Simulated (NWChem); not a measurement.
**A workflow on the pair CH5N···CuNH2**

Aim: a single-point energy (singlet CH7CuN2, BLYP/6-31G*), then a single-point energy (singlet CH5N, BLYP/6-31G*), then the energy (singlet CuNH2, BLYP/6-31G*), then the energy (singlet CH5N, BLYP/6-31G*), then a single-point energy (singlet CuNH2, BLYP/6-31G*) of CH7CuN2 and its partners. 

The results are computed with NWChem 7.3.0.

## (1) The system as given

The species is CH7CuN2 (11 atoms), meant as a singlet with charge 0. The two molecules were placed rigidly side by side, at 1.1 times their contact distance; the pair isn't optimised.

Bond lengths: C1–N2 1.453 Å, N8–Cu9 1.830 Å, C1–H3 1.100 Å, C1–H4 1.092 Å, C1–H5 1.092 Å, N2–H6 1.012 Å, N2–H7 1.012 Å, N8–H10 1.019 Å, N8–H11 1.019 Å. Some angles: C1–N2–H6 110.6°, C1–N2–H7 110.6°, N2–C1–H3 115.4°, N2–C1–H4 109.4°, N2–C1–H5 109.4°, Cu9–N8–H10 107.0°, Cu9–N8–H11 107.0°, H6–N2–H7 106.7°, H3–C1–H4 107.7°, H3–C1–H5 107.7°.

## (2) A single-point energy at BLYP/6-31G(d) (spherical functions) (run 1)

ch7cun2.nw

```
start ch7cun2
memory stack 880 mb heap 220 mb global 1100 mb
charge 0

geometry units bohr noautosym nocenter noautoz
  C  -0.89535224 -0.26151920 -0.53193901
  N   1.51480446  0.73871284  0.32221720
  H  -1.86024640 -1.52385625  0.80787682
  H  -0.61831839 -1.30521494 -2.29127403
  H  -2.17412991  1.30260711 -0.95523766
  H   2.73632343 -0.68141634  0.70583160
  H   1.29691904  1.73063008  1.94246838
  N   0.92262099  7.86056148 -0.66815047
  Cu -2.39103267  8.82065573 -0.42002943
  H   1.09490732  6.84914226 -2.29847389
  H   1.24272169  6.57586897  0.73104055
end

basis spherical bse
  * library 6-31G*
end

dft
  xc becke88 lyp
  mult 1
  grid fine
  convergence energy 1e-08
  maxiter 100
  mulliken
  print low
end

task dft energy
```

On the command line:

```sh
$ nwchem ch7cun2.nw > ch7cun2.out
```

The program printed:

```text
Northwest Computational Chemistry Package (NWChem) 7.3.0
             --------------------------------------------------------

           Job information
           ---------------

    nwchem branch   = 7.3.0
    use scalapack   = T
    input           = ch7cun2.nw
    prefix          = ch7cun2.
    data base       = ./ch7cun2.db
    status          = startup
    nproc           =        1

           Memory information
           ------------------

[... 5 lines left out ...]
    hardfail = no
[... 33 lines left out ...]
            Nuclear Dipole moment (a.u.)
[... 92 lines left out ...]
   convergence    iter        energy       DeltaE   RMS-Dens  Diis-err    time
[... 11 lines left out ...]
 d= 0,ls=0.5,diis    83  -1791.9802033271 -1.17D-07  3.80D-06  2.01D-06   168.1
```

Wall time 2.8 min (1 thread of Intel Xeon Platinum 8488C (Sapphire Rapids), shared host).

Time ran out before the run finished.

## (3) CH5N: a single-point energy at BLYP/6-31G(d) (spherical functions) (run 2)

ch5n.nw

```
echo
start ch5n
title "CH5N energy"
memory 2200 mb
charge 0
geometry noautosym nocenter noautoz
   C    -0.473800   -0.138390   -0.281490
   N     0.801600    0.390910    0.170510
   H    -0.984400   -0.806390    0.427510
   H    -0.327200   -0.690690   -1.212490
   H    -1.150500    0.689310   -0.505490
   H     1.448000   -0.360590    0.373510
   H     0.686300    0.915810    1.027910
end
basis spherical bse
   C library 6-31G*
   N library 6-31G*
   H library 6-31G*
end
dft
   xc becke88 lyp
   mult 1
   grid fine
   convergence energy 1e-08
   maxiter 100
   mulliken
   noprint "final vectors analysis"
end
task dft energy
```

On the command line:

```sh
$ nwchem ch5n.nw > ch5n.out
```

The program printed:

```text
[...]
          Wavefunction type:  closed shell.
          No. of atoms     :     7
          No. of electrons :    18
[...]
          Charge           :     0
          Spin multiplicity:     1
[...]
          AO basis - number of functions:    38
[...]
              XC Information
              --------------
                    Becke 1988 Exchange Functional  1.000
              Lee-Yang-Parr Correlation Functional  1.000
[...]
 d= 0,ls=0.0,diis     1    -95.7629911272 -1.38D+02  1.81D-02  2.73D-01     0.5
[...]
 d= 0,ls=0.0,diis     8    -95.7934076673 -7.64D-10  2.91D-06  1.53D-08     2.8
         Total DFT energy =      -95.793407667260
      One electron energy =     -211.868111768814
           Coulomb energy =       88.114870452308
    Exchange-Corr. energy =      -14.181048001329
 Nuclear repulsion energy =       42.140881650574
[...]
      Total Density - Mulliken Population Analysis
     ---------------------------------------------
    Atom       Charge   Shell Charges
 -----------   ------   -------------------------------------------------------
    1 C    6     6.28   2.00  0.68  2.12  0.56  0.88  0.05
    2 N    7     7.65   2.00  0.79  2.52  0.85  1.47  0.03
    3 H    1     0.90   0.54  0.36
    4 H    1     0.86   0.53  0.33
    5 H    1     0.86   0.53  0.33
    6 H    1     0.72   0.52  0.20
    7 H    1     0.72   0.52  0.20
[...]
```

Wall time 3.6 s (1 thread of Intel Xeon Platinum 8488C (Sapphire Rapids), shared host); peak memory 0.11 GiB.

## (4) CuNH2: the energy at BLYP/6-31G(d) (spherical functions) (run 3)

work.nw

```
start work
memory stack 880 mb heap 220 mb global 1100 mb
charge 0

geometry units bohr noautosym nocenter noautoz
 N   0.92262099  7.86056148 -0.66815047
 Cu -2.39103267  8.82065573 -0.42002943
 H   1.09490732  6.84914226 -2.29847389
 H   1.24272169  6.57586897  0.73104055
end

basis spherical bse
 N library 6-31G*
 Cu library 6-31G*
 H library 6-31G*
end

dft
 xc becke88 lyp
 grid fine
 convergence energy 1e-08
 iterations 100
 mulliken
 print low
end

task dft
```

On the command line:

```sh
$ nwchem work.nw > work.out
```

The program printed:

```text
[...]
 d= 0,ls=0.0,diis     1  -1695.9758895492 -1.78D+03  2.40D-01  2.30D+00     1.1
[...]
 d= 0,ls=0.0,diis    13  -1696.1853606448 -2.15D-09  7.46D-07  1.31D-09     9.2
         Total DFT energy =    -1696.185360644816
      One electron energy =    -2520.587596077201
           Coulomb energy =      819.924085952067
    Exchange-Corr. energy =      -74.919739186006
 Nuclear repulsion energy =       79.397888666325
[...]
      Total Density - Mulliken Population Analysis
     ---------------------------------------------
    Atom       Charge   Shell Charges
 -----------   ------   -------------------------------------------------------
    1 N    7     7.79   2.00  0.81  2.41  0.94  1.61  0.03
    2 Cu  29    28.82   2.00  2.00  6.00  2.00  5.99  0.69  0.11  0.53  0.12  6.17  3.21  0.00
    3 H    1     0.70   0.51  0.18
    4 H    1     0.70   0.51  0.18
[...]
```

It took 9.9 s on 1 thread of Intel Xeon Platinum 8488C (Sapphire Rapids), shared host; peak memory 0.11 GiB.

## (5) CH5N among ghost functions: the energy at BLYP/6-31G(d) (spherical functions, with ghost functions) (run 4)

run.nw

```
start run
title "CH5N energy"
memory stack 880 mb heap 220 mb global 1100 mb

geometry noautosym nocenter noautoz
   C    -0.473800   -0.138390   -0.281490
   N     0.801600    0.390910    0.170510
   H    -0.984400   -0.806390    0.427510
   H    -0.327200   -0.690690   -1.212490
   H    -1.150500    0.689310   -0.505490
   H     1.448000   -0.360590    0.373510
   H     0.686300    0.915810    1.027910
   bqN      0.488230     4.159630    -0.353570
   bqCu    -1.265280     4.667690    -0.222270
   bqH      0.579400     3.624410    -1.216300
   bqH      0.657620     3.479800     0.386850
end

basis spherical bse
   C library 6-31G*
   N library 6-31G*
   H library 6-31G*
   bqN library N 6-31G*
   bqCu library Cu 6-31G*
   bqH library H 6-31G*
end

dft
   xc becke88 lyp
   mult 1
   grid fine
   convergence energy 1e-08
   iterations 100
   mulliken
   noprint "final vectors analysis"
end

task dft
```

On the command line:

```sh
$ nwchem run.nw > run.out
```

The program printed:

```text
[...]
          Wavefunction type:  closed shell.
          No. of atoms     :    11
          No. of electrons :    18
[...]
          Charge           :     0
          Spin multiplicity:     1
[...]
          AO basis - number of functions:    90
[...]
              XC Information
              --------------
                    Becke 1988 Exchange Functional  1.000
              Lee-Yang-Parr Correlation Functional  1.000
[...]
 d= 0,ls=0.0,diis     1    -95.7638391449 -1.38D+02  7.71D-03  2.74D-01     2.1
[...]
 d= 0,ls=0.0,diis     8    -95.7944357230 -8.99D-10  1.22D-06  1.46D-08    15.1
         Total DFT energy =      -95.794435723026
      One electron energy =     -211.847867689694
           Coulomb energy =       88.090903477062
    Exchange-Corr. energy =      -14.178353160968
 Nuclear repulsion energy =       42.140881650574
[...]
      Total Density - Mulliken Population Analysis
     ---------------------------------------------
    Atom       Charge   Shell Charges
 -----------   ------   -------------------------------------------------------
    1 C    6     6.29   2.00  0.68  2.12  0.56  0.89  0.05
    2 N    7     7.65   2.00  0.79  2.52  0.85  1.47  0.03
    3 H    1     0.89   0.54  0.36
    4 H    1     0.86   0.53  0.33
    5 H    1     0.85   0.54  0.32
    6 H    1     0.72   0.52  0.20
    7 H    1     0.72   0.52  0.20
    8 X    0    -0.00   0.00  0.00 -0.00 -0.00 -0.00 -0.00
    9 X    0     0.01  -0.00 -0.00 -0.00 -0.00  0.00 -0.00 -0.00  0.00  0.01 -0.00 -0.00 -0.00
   10 X    0     0.00  -0.00  0.00
[...]
```

It took 16 s on 1 thread of Intel Xeon Platinum 8488C (Sapphire Rapids), shared host; peak memory 0.12 GiB.

## (6) CuNH2 among ghost functions: the energy at BLYP/6-31G(d) (spherical functions, with ghost functions) (run 5)

m1.nw

```
start m1
title "CuH2N BLYP"
memory total 2200 mb
geometry units angstrom noautosym nocenter noautoz
  N        0.488230       4.159630      -0.353570
  Cu      -1.265280       4.667690      -0.222270
  H        0.579400       3.624410      -1.216300
  H        0.657620       3.479800       0.386850
  bqC     -0.473800    -0.138390    -0.281490
  bqN      0.801600     0.390910     0.170510
  bqH     -0.984400    -0.806390     0.427510
  bqH     -0.327200    -0.690690    -1.212490
  bqH     -1.150500     0.689310    -0.505490
  bqH      1.448000    -0.360590     0.373510
  bqH      0.686300     0.915810     1.027910
end
basis spherical bse
  N library 6-31G*
  Cu library 6-31G*
  H library 6-31G*
  bqC library C 6-31G*
  bqN library N 6-31G*
  bqH library H 6-31G*
end
dft
  xc becke88 lyp
  grid fine
  convergence energy 1e-08
  iterations 100
  mulliken
  print low
end
task dft
```

On the command line:

```sh
$ nwchem m1.nw > m1.out
```

The program printed:

```text
Northwest Computational Chemistry Package (NWChem) 7.3.0
             --------------------------------------------------------

           Job information
           ---------------

    nwchem branch   = 7.3.0
    use scalapack   = T
    input           = m1.nw
    prefix          = m1.
    data base       = ./m1.db
    status          = startup
    nproc           =        1

           Memory information
           ------------------

[... 5 lines left out ...]
    hardfail = no
[... 38 lines left out ...]
            Nuclear Dipole moment (a.u.)
[... 186 lines left out ...]
   convergence    iter        energy       DeltaE   RMS-Dens  Diis-err    time
[... 11 lines left out ...]
 d= 0,ls=0.5,diis    56  -1696.1858254820 -3.13D-07  5.45D-06  1.00D-05   113.0
```

Run time: 1.9 min. Hardware: 1 thread of Intel Xeon Platinum 8488C (Sapphire Rapids), shared host.

The run was cut off at its time limit.

## (7) Results

| quantity | value |
| --- | --- |
| CH5N: total energy | -95.79341 Eh |
| CH5N: dipole moment | 1.35 D |
| CuNH2: total energy | -1696.18536 Eh |
| CH5N among ghost functions: total energy | -95.79444 Eh |
| CH5N among ghost functions: dipole moment | 1.41 D |
| run 1, BLYP/6-31G* | no result (timeout) |
| CuNH2 among ghost functions | no result (timeout) |

In words: Mulliken charges (CH5N) run from -0.65 on N2 to +0.28 on H6. Mulliken charges (CuNH2) run from -0.79 on N1 to +0.30 on H3. 2 of the 5 runs did not end normally.
